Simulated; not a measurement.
# ZrBiP3: a trial structure relaxed, part 2 of 2

The task: take a trial cell of ZrBiP3 to zero force and stress.

DFT PBE, scalar-relativistic, plane waves, PAW. The steps go on from the part before.

**4. Spin check on a coarse mesh**

Input file input.yaml:

```yaml
crystal:
  lattice:
    - [5.017354229, 0.0, 0.0]
    - [0.0, 5.017354229, 0.0]
    - [0.0, 0.0, 5.017354229]
  atoms:
    - { symbol: Zr, position: [0.5, 0.5, 0.5], spin: 1.0 }
    - { symbol: Bi, position: [0.0, 0.0, 0.0] }
    - { symbol: P, position: [0.5, 0.5, 0.0] }
    - { symbol: P, position: [0.0, 0.5, 0.5] }
    - { symbol: P, position: [0.5, 0.0, 0.5] }
basis:
  ecutwfc: 420
kpoints:
  mp_grid: { grid: [4, 4, 4] }
hamiltonian:
  xc: pbe
scf:
  occupations: { method: gaussian, width: 0.1 }
  lower_state_search: "off"
output:
  forces: true
  stress: true
  eigenvalues: true
  populations: true
magnetization:
  spin_polarized: true
```

The run is started by

```bash
dft run input.yaml --threads 1 --pin off --max-ram 2048MiB --backend cpu --events-out ev --progress --plain --runs-dir out
```

Standard output (excerpt; [...] marks lines left out):

```text
[...]
SCF converged after 16 iterations
Magnetization: 0.0000 μB (21.0000 up, 21.0000 down)
Absolute magnetization: 0.0001 μB (∫|ρ↑−ρ↓|, with the PAW one-centre terms)
Spin contamination: 0.0000 ħ² per cell (⟨S²⟩ above its minimum at these occupations)
Per-site moments (μB) at R_I (Å): [(-2.8278192385990958e-6, 1.03482930973125), (-4.664176932172863e-6, 1.4634696445631221), (1.0622368371798344e-5, 1.03482930973125), (1.062236837201396e-5, 1.03482930973125), (1.0622368371872366e-5, 1.03482930973125)]
Free energy (F): -18845.899437 eV
[...]
E sigma→0 (E₀):  -18845.886428 eV
Entropy (-TS):   -0.026018 eV (-5.204 meV/atom)
Fermi energy:    7.994754 eV
[...]
--- Forces (eV/Å), atoms counted from 1 ---
  atom   1  Zr     0.00000000    -0.00000000    -0.00000000
  atom   2  Bi     0.00000000     0.00000000    -0.00000000
  atom   3  P      0.00000000    -0.00000000     0.00000000
  atom   4  P      0.00000000     0.00000000    -0.00000000
  atom   5  P      0.00000000    -0.00000000    -0.00000000
[...]
--- Stress (GPa, compression-positive) ---
        0.361842      -0.000000       0.000000
        0.000000       0.361842      -0.000000
        0.000000       0.000000       0.361842
  P = ⅓ Tr σ = 0.3618 GPa (3.618 kbar)
--- Band table (eV; the first three rows and the last of 20) ---
  k-point 0 ↑: bands = ["-40.4783", "-18.6534", "-18.6534", "-18.6534", "-15.5625", "-15.5625", "-15.5566", "-15.5566", "-15.5566", "-4.0128", "-1.3645", "-1.3436", "-1.3436", "4.5589", "4.5589", "4.5589", "7.5801", "7.5801", "7.5801", "8.0905", "8.0905", "8.0905", "8.4050", "8.4050", [...]
--- Löwdin populations: 5 sites ---
  site symbol       q [e]    m [muB]
     0     Zr     11.7142    -0.0000
     1     Bi     14.4253    -0.0000
     2      P      5.2281     0.0000
     3      P      5.2281     0.0000
     4      P      5.2281     0.0000
  spilling = 0.004198 (of n_electrons = 42.000000)
```

Wall time 11 s (1 thread of Arm Neoverse V1, shared host); peak memory 0.41 GiB.

By site:

```csv
atom,Löwdin electrons
Zr1,11.71
Bi2,14.43
P3,5.23
P4,5.23
P5,5.23
```

The Löwdin counts miss 0.18 of the 42 electrons, which the atomic orbitals do not span, so they are no charges.

The same cell is solved with trial moments on Zr. The largest site moment that stays is 0.00 μB and the cell's total 0.00 μB. The workflow keeps spin only above 0.25 μB on a site, so the next run goes without spin.

**5. Full relaxation**

The end of the coarse run is made exact in the group found at a tolerance of 0.06 Å and reduced to its primitive cell.

Input file input.yaml:

```yaml
crystal:
  lattice:
    - [5.017354229, 0.0, 0.0]
    - [0.0, 5.017354229, 0.0]
    - [0.0, 0.0, 5.017354229]
  atoms:
    - { symbol: Zr, position: [0.5, 0.5, 0.5] }
    - { symbol: Bi, position: [0.0, 0.0, 0.0] }
    - { symbol: P, position: [0.5, 0.5, 0.0] }
    - { symbol: P, position: [0.0, 0.5, 0.5] }
    - { symbol: P, position: [0.5, 0.0, 0.5] }
basis:
  ecutwfc: 420
kpoints:
  mp_grid: { grid: [8, 8, 8] }
hamiltonian:
  xc: pbe
scf:
  occupations: { method: gaussian, width: 0.1 }
output:
  forces: true
  stress: true
  eigenvalues: true
relax:
  adjacent_minimum: "off"
  f_tol: 0.01
  max_steps: 80
  cell: { stress_tol: 0.05 }
```

The run is started by

```bash
dft run input.yaml --threads 1 --pin off --max-ram 2048MiB --backend cpu --events-out ev --progress --plain --runs-dir out
```

Standard output (excerpt; [...] marks lines left out):

```text
Warning: RAYON_NUM_THREADS=1 ignored (pool sized by the plan → 1); use --threads N
[...]
[... 5 set-up lines as earlier in the session ...]
[...]
Crystal: 5 atoms, lattice volume = 126.306 Å³
Basis set: ecut = 420 eV, 2517 PW (Γ), exchange–correlation on 72×72×72 points (8 copies of the dense FFT grid, shifted against one another)
Bands: 26, of which v1, the nominal top of the filled ones, is band 21 counted from 1 (20 counted from 0)
[... 1 set-up line as earlier in the session ...]
Space group: Pm-3m (ITA 221), of the structure as read, at distance tolerance 5.0e-5 Å
k-points: 35 of 512
[...]
--- Stress (GPa, compression-positive) ---
       -0.000057      -0.000000      -0.000000
       -0.000000      -0.000057       0.000000
       -0.000000       0.000000      -0.000057
  P = ⅓ Tr σ = -0.0001 GPa (-0.001 kbar)
--- Band table (eV; the first three rows and the last of 35) ---
[... band rows left out ...]
[...]
--- Relaxed structure (3 steps of the walk, 3 accepted, 1 SCFs on fresh bases) ---
  F+E_penalty+E_count = -18845.95798277 eV   max|allowed force component| = 1.033e-29 eV/Å   (the final SCF, on the basis selected at the relaxed cell)
  cell:  # Å, volume = 126.9342 Å³
    - [5.02565786593445, -5.617295671129437e-35, 6.419766481290786e-35]
    - [-5.617295671129437e-35, 5.02565786593445, 0.0]
    - [-6.419766481290786e-35, 0.0, 5.02565786593445]
  atoms:
    - { symbol: Zr, position: [0.5, 0.5, 0.5] }
    - { symbol: Bi, position: [6.507519620535205e-36, -6.897371026376026e-37, -4.2483807046376935e-37] }
    - { symbol: P, position: [0.5, 0.5, -2.499047473501994e-38] }
    - { symbol: P, position: [-2.439070334004576e-36, 0.5, 0.5] }
    - { symbol: P, position: [0.5, 5.59786634024649e-37, 0.5] }
```

Run time: 30 s. Hardware: 1 thread of Arm Neoverse V1, shared host; peak memory 0.44 GiB.

Relaxation path:

| step | energy from step 1 (eV/cell) | largest force component (eV/Å) | pressure (GPa) | volume (Å³) |
| --- | --- | --- | --- | --- |
| 1 | 0.0000 | 0.0000 | 0.34 | 126.31 |
| 2 | -0.0005 | 0.0000 | -0.09 | 127.09 |
| 3 | -0.0006 | 0.0000 | 0.00 | 126.93 |
| 4 | -0.0007 | 0.0000 | 0.00 | 126.93 |

Step 1 is the start. Step 4 repeats the geometry before it on a plane-wave basis chosen anew for that cell, so its energy need not be comparable with the rows above.

|  | before | after | change |
| --- | --- | --- | --- |
| a (Å) | 5.017 | 5.026 | +0.2 % |
| b (Å) | 5.017 | 5.026 | +0.2 % |
| c (Å) | 5.017 | 5.026 | +0.2 % |
| volume (Å³/atom) | 25.26 | 25.39 | +0.5 % |
| shortest distance (Å) | 2.509 | 2.513 | +0.2 % |
| space group (0.01 Å) | Pm-3m | Pm-3m | same |

The run keeps the 48 symmetry operations of the start, so it could not have lowered the symmetry.

**6. Changed: n_extra_bands 8**

Input file input.yaml:

```yaml
crystal:
  lattice:
    - [5.0256578659, 0.0, 0.0]
    - [0.0, 5.0256578659, 0.0]
    - [0.0, 0.0, 5.0256578659]
  atoms:
    - { symbol: Zr, position: [0.5, 0.5, 0.5] }
    - { symbol: Bi, position: [0.0, 0.0, 0.0] }
    - { symbol: P, position: [0.5, 0.5, 0.0] }
    - { symbol: P, position: [0.0, 0.5, 0.5] }
    - { symbol: P, position: [0.5, 0.0, 0.5] }
basis:
  ecutwfc: 420
kpoints:
  mp_grid: { grid: [8, 8, 8] }
hamiltonian:
  xc: pbe
scf:
  occupations: { method: gaussian, width: 0.1 }
  n_extra_bands: 8
output:
  forces: true
  eigenvalues: true
  stress: true
```

The run is started by

```bash
dft run input.yaml --threads 1 --pin off --max-ram 2048MiB --backend cpu --events-out ev --progress --plain --runs-dir out
```

Standard output (excerpt; [...] marks lines left out):

```text
Warning: RAYON_NUM_THREADS=1 ignored (pool sized by the plan → 1); use --threads N
scf.n_extra_bands = 8 over 21 filled bands (N_el = 42.0): the run solves 29 bands
[...]
[... 5 set-up lines as earlier in the session ...]
[...]
Crystal: 5 atoms, lattice volume = 126.934 Å³
Basis set: ecut = 420 eV, 2517 PW (Γ), exchange–correlation on 72×72×72 points (8 copies of the dense FFT grid, shifted against one another)
Bands: 29, of which v1, the nominal top of the filled ones, is band 21 counted from 1 (20 counted from 0)
[... 2 set-up lines as earlier in the session ...]
[...]
SCF iter   7: F=-18845.957983 eV  HF=-18845.957983 eV  |F-HF|=1.25e-8  |Δ(HF+E_count)|=   4.05e-8  Δρ=2.88e-6  dr2=2.70e-8  ethr=2.38e-10  ⟨swp⟩=9.9  Hψ=4819  notcnv=0
[...]
SCF converged after 7 iterations
Free energy (F): -18845.957983 eV
[...]
E sigma→0 (E₀):  -18845.949703 eV
Entropy (-TS):   -0.016560 eV (-3.312 meV/atom)
Fermi energy:    7.829526 eV
[...]
--- Forces (eV/Å), atoms counted from 1 ---
  atom   1  Zr     0.00000000    -0.00000000     0.00000000
  atom   2  Bi    -0.00000000     0.00000000    -0.00000000
  atom   3  P      0.00000000    -0.00000000    -0.00000000
  atom   4  P      0.00000000     0.00000000     0.00000000
  atom   5  P      0.00000000    -0.00000000     0.00000000
[...]
--- Stress (GPa, compression-positive) ---
       -0.000307       0.000000       0.000000
        0.000000      -0.000307       0.000000
        0.000000       0.000000      -0.000307
  P = ⅓ Tr σ = -0.0003 GPa (-0.003 kbar)
--- Band table (eV; the first three rows and the last of 35) ---
[...]
```

Wall time 7.5 s (1 thread of Arm Neoverse V1, shared host); peak memory 0.43 GiB.

```csv
run,ending,energy change,pressure (GPa),gap (eV),force (eV/Å),cycles,time
step 5,converged,0,0.0,0.00,0.00,-,30 s
variant,converged,0.0 meV/atom,0.0,0.00,0.00,7,7.5 s
```

Same state: the changed band count leaves the energy within 0.5 meV/atom.

**7. Outcome**

What follows sums up all 2 parts. Changes of volume or cell count from the first structure of part 1.

| quantity | value |
| --- | --- |
| symmetry at the end (tolerance 0.05 Å) | space group Pm-3m (No. 221) |
| conventional cell | a = 5.026 Å, b = 5.026 Å, c = 5.026 Å, α = 90.00°, β = 90.00°, γ = 90.00° |
| volume | 25.39 Å³/atom |
| energy over the elements, black P | +0.29 eV/atom |
| gap on the mesh | none (metal) |

**Reading.** The space group Pm-3m (No. 221) is kept, and the volume per atom grows by 25.8 % from the first guess. With a positive formation energy it can't be a ground state. No finished test with a distortion of lower symmetry is shown, so the end may be a saddle point. Spin-orbit coupling is left out for Bi. Other magnetic orders were not searched.
